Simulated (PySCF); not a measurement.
# C₅H₃F₂O₂S−: NMR shifts and electronic excitations in gas and solvents, part 2 of 2

PySCF 2.14.0. Atoms count from 0. The steps go on from the part before.

## (5) Excited states and response: CAM-B3LYP/def2-SVPD

What the job is given:

```
{"job": {"kind": "uv", "xc": "CAM-B3LYP", "basis": "def2-SVPD", "dynamic": true, "nstates": 6, "ntriplets": 0}, "charge": -1, "multiplicity": 1}
O     -3.262878     0.270478    -1.349211
C     -2.250942     0.000092    -0.719894
C     -1.984358    -0.426421     0.593951
C     -0.617857    -0.644512     0.920297
C      0.252164    -0.421325    -0.104116
O      1.640416    -0.522069    -0.044054
C      2.247962     0.569129     0.448491
F      2.352933     0.509296     1.803423
F      3.513890     0.598027    -0.016462
S     -0.538729     0.109356    -1.566093
H     -2.812156    -0.577479     1.289570
H     -0.270316    -0.960852     1.907112
H      1.724870     1.505362     0.184344
```

Method: TDDFT CAM-B3LYP/def2-SVPD, vertical, gas phase, core orbitals frozen in the response.

The log of the run:

```text
coarse grid: 13264 points
cycle   1  E = -939.6129809744  dE =  1.995e+00  |g| = 1.178e+00  |ddm| = 5.663e+00
cycle   2  E = -939.1810434544  dE =  4.319e-01  |g| = 1.926e+00  |ddm| = 3.726e+00
cycle   3  E = -939.8735208687  dE = -6.925e-01  |g| = 3.212e-01  |ddm| = 2.813e+00
cycle   4  E = -939.8943955289  dE = -2.087e-02  |g| = 8.963e-02  |ddm| = 5.509e-01
cycle   5  E = -939.8959641562  dE = -1.569e-03  |g| = 2.158e-02  |ddm| = 1.799e-01
cycle   6  E = -939.8960911421  dE = -1.270e-04  |g| = 7.742e-03  |ddm| = 6.035e-02
cycle   7  E = -939.8961118799  dE = -2.074e-05  |g| = 3.036e-03  |ddm| = 2.677e-02
cycle   8  E = -939.8961155133  dE = -3.633e-06  |g| = 1.575e-03  |ddm| = 8.221e-03
final grid: 129528 points
cycle   9  E = -940.0291108399  dE = -3.224e-05  |g| = 4.589e-03  |ddm| = 8.312e-02
cycle  10  E = -940.0291079144  dE =  2.926e-06  |g| = 6.182e-03  |ddm| = 1.525e-02
cycle  11  E = -940.0291151131  dE = -7.199e-06  |g| = 6.977e-04  |ddm| = 8.818e-03
cycle  12  E = -940.0291152129  dE = -9.976e-08  |g| = 3.692e-04  |ddm| = 1.295e-03
cycle  13  E = -940.0291152499  dE = -3.696e-08  |g| = 8.468e-05  |ddm| = 8.201e-04
cycle  14  E = -940.0291152531  dE = -3.246e-09  |g| = 4.663e-05  |ddm| = 3.183e-04
cycle  15  E = -940.0291152542  dE = -1.135e-09  |g| = 2.399e-05  |ddm| = 1.703e-04
cycle  16  E = -940.0291152545  dE = -2.863e-10  |g| = 4.604e-06  |ddm| = 1.081e-04
converged SCF energy = -940.0291152545

Static polarisability (au): isotropic 98.948, principal 67.669 101.793 127.381

Singlet excitations
state   eV       nm        f      main configurations
  1   3.8223    324.4   0.00133   H->L 0.47, H->L+4 0.34
  2   4.0813    303.8   0.00365   H->L+1 0.46, H->L+2 0.22, H->L 0.21
  3   4.2550    291.4   0.06429   H->L+3 0.66, H->L+5 0.20
  4   4.6317    267.7   0.00218   H->L+1 0.25, H->L+4 0.24, H->L+3 0.12
  5   4.8110    257.7   0.00988   H->L+2 0.50, H->L+5 0.16, H->L+7 0.12
  6   4.8603    255.1   0.00225   H->L+5 0.44, H->L+4 0.16, H->L 0.10
```

Run time: 3 min. Hardware: 1 thread, shared host.

Frontier orbitals and where they lie:

| orbital | eV | atoms |
| --- | --- | --- |
| HOMO−3 | -6.33 | O0 24 %, C4 19 %, C3 16 % |
| HOMO−2 | -4.08 | S9 49 %, C3 16 %, C2 16 % |
| HOMO−1 | -3.98 | O0 53 %, S9 24 %, C1 11 % |
| HOMO | -1.93 | C2 22 %, O0 20 %, C4 20 % |
| LUMO | 4.36 | S9 26 %, C6 20 %, F8 14 % |
| LUMO+1 | 4.93 | S9 45 %, F7 11 %, O5 8 % |
| LUMO+2 | 5.02 | S9 62 %, F8 8 %, O0 7 % |

With each of the 6 states as a Gaussian band of 0.4 eV half-width at 1/e, the curve within the window shown has maxima at 290 nm (ε 2,800) L/(mol cm). Beyond the last state computed it falls off for lack of states. The curve at chosen wavelengths:

nm, ε (L/mol/cm) and a bar:
```
      240        270 ###
      246        459 #####
      252        690 #######
      257        922 ##########
      263       1268 #############
      269       1696 ##################
      275       2160 #######################
      280       2507 ##########################
      286       2782 #############################
      292       2840 ##############################
      298       2674 ############################
      303       2402 #########################
      309       1986 #####################
      315       1546 ################
      321       1144 ############
      326        860 #########
      332        590 ######
      338        393 ####
      344        255 ###
      349        176 ##
      355        111 #
      361         69 #
      367         43 
      372         29 
      378         18 
      384         11
```

Further results of this job:

| property | computed |
| --- | --- |
| polarisability (Å³) | 14.66 |
| HOMO–LUMO gap (eV) | 6.29 |
| −ε(HOMO) (eV) | 1.93 |
| C6 with itself (au) | 3667 |

## (6) Excited states and response: CAM-B3LYP/def2-SVPD in chloroform

Settings changed since step 5:

```diff
@@ -1,2 +1,2 @@
-{"job": {"kind": "uv", "xc": "CAM-B3LYP", "basis": "def2-SVPD", "dynamic": true, "nstates": 6, "ntriplets": 0}, "charge": -1, "multiplicity": 1}
+{"job": {"kind": "uv", "xc": "CAM-B3LYP", "basis": "def2-SVPD", "solvent": "chloroform", "nstates": 6, "ntriplets": 0}, "charge": -1, "multiplicity": 1}
 O     -3.262878     0.270478    -1.349211
```

With the program's defaults for keys left out, this is: TDDFT CAM-B3LYP/def2-SVPD, vertical, IEF-PCM chloroform (non-equilibrium linear response), core orbitals frozen in the response.

The log of the run:

```text
coarse grid: 13264 points
cycle   1  E = -939.6919782113  dE =  1.917e+00  |g| = 1.161e+00  |ddm| = 5.665e+00
cycle   2  E = -939.4187395027  dE =  2.732e-01  |g| = 1.715e+00  |ddm| = 3.058e+00
cycle   3  E = -939.9482946375  dE = -5.296e-01  |g| = 2.356e-01  |ddm| = 2.031e+00
cycle   4  E = -939.9589747867  dE = -1.068e-02  |g| = 7.316e-02  |ddm| = 4.071e-01
cycle   5  E = -939.9600174037  dE = -1.043e-03  |g| = 1.690e-02  |ddm| = 1.145e-01
cycle   6  E = -939.9600926550  dE = -7.525e-05  |g| = 4.700e-03  |ddm| = 4.705e-02
cycle   7  E = -939.9601032348  dE = -1.058e-05  |g| = 1.453e-03  |ddm| = 1.450e-02
cycle   8  E = -939.9601049632  dE = -1.728e-06  |g| = 8.392e-04  |ddm| = 7.271e-03
final grid: 129528 points
cycle   9  E = -940.0930548731  dE = -3.267e-05  |g| = 3.948e-03  |ddm| = 8.295e-02
cycle  10  E = -940.0930537302  dE =  1.143e-06  |g| = 4.863e-03  |ddm| = 1.255e-02
cycle  11  E = -940.0930578959  dE = -4.166e-06  |g| = 4.895e-04  |ddm| = 6.374e-03
cycle  12  E = -940.0930579312  dE = -3.531e-08  |g| = 3.222e-04  |ddm| = 8.785e-04
cycle  13  E = -940.0930579526  dE = -2.144e-08  |g| = 4.658e-05  |ddm| = 4.876e-04
cycle  14  E = -940.0930579538  dE = -1.176e-09  |g| = 2.483e-05  |ddm| = 1.718e-04
cycle  15  E = -940.0930579541  dE = -3.427e-10  |g| = 1.157e-05  |ddm| = 9.948e-05
converged SCF energy = -940.0930579541

Static polarisability (au): isotropic 122.942, principal 83.229 129.873 155.723

Singlet excitations
state   eV       nm        f      main configurations
  1   4.0461    306.4   0.00033   H->L+1 0.30, H->L 0.26, H->L+2 0.19
  2   4.3484    285.1   0.10913   H->L+1 0.52, H->L+2 0.32
  3   4.4852    276.4   0.01025   H->L 0.42, H->L+2 0.38
  4   5.2977    234.0   0.00016   H->L+3 0.80
  5   5.4585    227.1   0.00237   H->L+4 0.42, H->L+7 0.32, H->L 0.11
  6   5.4672    226.8   0.00053   H->L+5 0.50, H->L+6 0.30
```

Wall time 2.3 min (1 thread, shared host).

Key values: HOMO -5.15 eV, LUMO 1.93 eV; lowest singlet 4.05 eV.

## (7) TDDFT and polarisability: CAM-B3LYP/def2-SVPD in dimethylsulfoxide

Settings changed since step 6:

```diff
@@ -1,2 +1,2 @@
-{"job": {"kind": "uv", "xc": "CAM-B3LYP", "basis": "def2-SVPD", "solvent": "chloroform", "nstates": 6, "ntriplets": 0}, "charge": -1, "multiplicity": 1}
+{"job": {"kind": "uv", "xc": "CAM-B3LYP", "basis": "def2-SVPD", "solvent": "dimethylsulfoxide", "nstates": 6, "ntriplets": 0}, "charge": -1, "multiplicity": 1}
 O     -3.262878     0.270478    -1.349211
```

Level: TDDFT CAM-B3LYP/def2-SVPD, vertical, IEF-PCM dimethylsulfoxide (non-equilibrium linear response), core orbitals frozen in the response.

The log of the run:

```text
coarse grid: 13264 points
cycle   1  E = -939.7132195712  dE =  1.895e+00  |g| = 1.156e+00  |ddm| = 5.666e+00
cycle   2  E = -939.4720116650  dE =  2.412e-01  |g| = 1.666e+00  |ddm| = 2.972e+00
cycle   3  E = -939.9674368564  dE = -4.954e-01  |g| = 2.160e-01  |ddm| = 1.930e+00
cycle   4  E = -939.9762705521  dE = -8.834e-03  |g| = 6.994e-02  |ddm| = 3.721e-01
cycle   5  E = -939.9772260177  dE = -9.555e-04  |g| = 1.612e-02  |ddm| = 1.050e-01
cycle   6  E = -939.9772926045  dE = -6.659e-05  |g| = 4.382e-03  |ddm| = 4.470e-02
cycle   7  E = -939.9773018282  dE = -9.224e-06  |g| = 1.574e-03  |ddm| = 1.306e-02
final grid: 129528 points
cycle   8  E = -940.1102336206  dE = -3.308e-05  |g| = 4.397e-03  |ddm| = 8.344e-02
cycle   9  E = -940.1102320731  dE =  1.547e-06  |g| = 5.612e-03  |ddm| = 1.444e-02
cycle  10  E = -940.1102377767  dE = -5.704e-06  |g| = 5.226e-04  |ddm| = 7.415e-03
cycle  11  E = -940.1102378440  dE = -6.727e-08  |g| = 3.780e-04  |ddm| = 1.093e-03
cycle  12  E = -940.1102378868  dE = -4.285e-08  |g| = 7.286e-05  |ddm| = 7.503e-04
cycle  13  E = -940.1102378910  dE = -4.162e-09  |g| = 4.719e-05  |ddm| = 3.300e-04
cycle  14  E = -940.1102378923  dE = -1.354e-09  |g| = 1.616e-05  |ddm| = 1.881e-04
cycle  15  E = -940.1102378924  dE = -1.053e-10  |g| = 4.872e-06  |ddm| = 5.935e-05
converged SCF energy = -940.1102378924

Static polarisability (au): isotropic 135.755, principal 94.118 144.842 168.304

Singlet excitations
state   eV       nm        f      main configurations
  1   4.0955    302.7   0.00017   H->L+1 0.33, H->L+2 0.27, H->L 0.20
  2   4.3886    282.5   0.11780   H->L+1 0.51, H->L+2 0.37
  3   4.5556    272.2   0.00792   H->L 0.55, H->L+2 0.26
  4   5.4547    227.3   0.00019   H->L+3 0.84
  5   5.5929    221.7   0.00088   H->L+4 0.43, H->L+7 0.23
  6   5.6539    219.3   0.00003   H->L+6 0.57, H->L+5 0.17
```

Wall time 2.4 min (1 thread, shared host).

In short: HOMO -5.96 eV, LUMO 1.32 eV; lowest singlet 4.10 eV.

## (8) Run by run: NMR shifts

Shifts (ppm) of some atoms, chosen among heavy atoms and hydrogens apart, with basis size and wall time:

| run | C4 | C3 | C2 | H11 | H10 | O0 | O5 | functions | time |
| --- | --- | --- | --- | --- | --- | --- | --- | --- | --- |
| PBE0/pcSseg-1 in chloroform | 129.4 | 121.5 | 79.7 | 6.03 | 4.09 | 329.9 | 147.5 | 192 | 85 s |
| PBE0/pcSseg-1 in dimethylsulfoxide | 130.6 | 122.6 | 80.7 | 6.17 | 4.24 | 323.2 | 148.5 | 192 | 78 s |

The continuum's effect on the ground state:

| solvent | ε | polarisation energy (Eh) |
| --- | --- | --- |
| chloroform | 4.71 | -0.0665 |
| dimethylsulfoxide | 46.83 | -0.0852 |

## (9) Run by run: electronic excitations

Excitations and ground-state properties, with basis size and wall time:

| run | lowest singlet (eV) | brightest (eV) | f | gap (eV) | α (Å³) | functions | time |
| --- | --- | --- | --- | --- | --- | --- | --- |
| CAM-B3LYP/def2-SVPD | 3.82 | 4.25 | 0.064 | 6.29 | 14.66 | 243 | 3 min |
| CAM-B3LYP/def2-SVPD in chloroform | 4.05 | 4.35 | 0.109 | 7.08 | 18.22 | 243 | 2.3 min |
| CAM-B3LYP/def2-SVPD in dimethylsulfoxide | 4.10 | 4.39 | 0.118 | 7.28 | 20.12 | 243 | 2.4 min |

The continuum's effect on the ground state:

| solvent | ε | polarisation energy (Eh) |
| --- | --- | --- |
| chloroform | 4.71 | -0.0659 |
| dimethylsulfoxide | 46.83 | -0.0849 |

## (10) Results

This closing draws on all 2 parts.

| quantity | value |
| --- | --- |
| point group | C1 |
| rotational constants (main isotopes) | 3.05, 0.61, 0.54 GHz |
| 13C shifts against TMS (PBE0/pcSseg-1, chloroform) | 184.9, 129.4, 125.0, 121.5, 79.7 ppm |
| 1H shifts against TMS (PBE0/pcSseg-1, chloroform) | 6.03, 5.77, 4.09 ppm |
| 17O shifts against H2O (PBE0/pcSseg-1, chloroform) | 329.9, 147.5 ppm |
| 19F shifts against CFCl3 (PBE0/pcSseg-1, chloroform, means over atoms taken as alike) | -94.7 ppm |
| 33S shifts against CS2 (PBE0/pcSseg-1, chloroform) | 149 ppm |
| lowest singlet (CAM-B3LYP/def2-SVPD) | 3.82 eV (324 nm), f = 0.001 |
| brightest single state of those computed | state 3, 4.25 eV, f = 0.064 |
| range of the shift of O0 | 323.2 to 329.9 ppm |
| range of the lowest singlet | 3.82 to 4.10 eV |

What this shows: Over 11 steps the energy fell by 0.124 eV; of the close pairs, C1–C2 changed most, 1.376 to 1.407 Å. At PBE0/pcSseg-1: Shielding is most anisotropic at O0 (span 389 ppm, paramagnetic term -387 ppm). The first singlet state (HOMO→LUMO 0.47, HOMO→LUMO+4 0.34) lies at 3.82 eV and is weak; of the 6 states computed, the strongest absorption comes from state 3 at 4.25 eV. The lowest singlet lies above −ε(HOMO); no detachment energy was computed, so the anion's states may not be bound. Across the 2 runs the shift of O0 moves most, between 323.2 (PBE0/pcSseg-1 in dimethylsulfoxide) and 329.9 ppm (PBE0/pcSseg-1 in chloroform). The continuum holds electrostatics alone: no hydrogen bonds to the solvent, and the gas-phase geometry is kept. The lowest singlet runs from 3.82 eV (CAM-B3LYP/def2-SVPD) to 4.10 eV (CAM-B3LYP/def2-SVPD in dimethylsulfoxide), while the orbital gap spans 6.29 to 7.28 eV. The lowest state need not be the same one in every run.
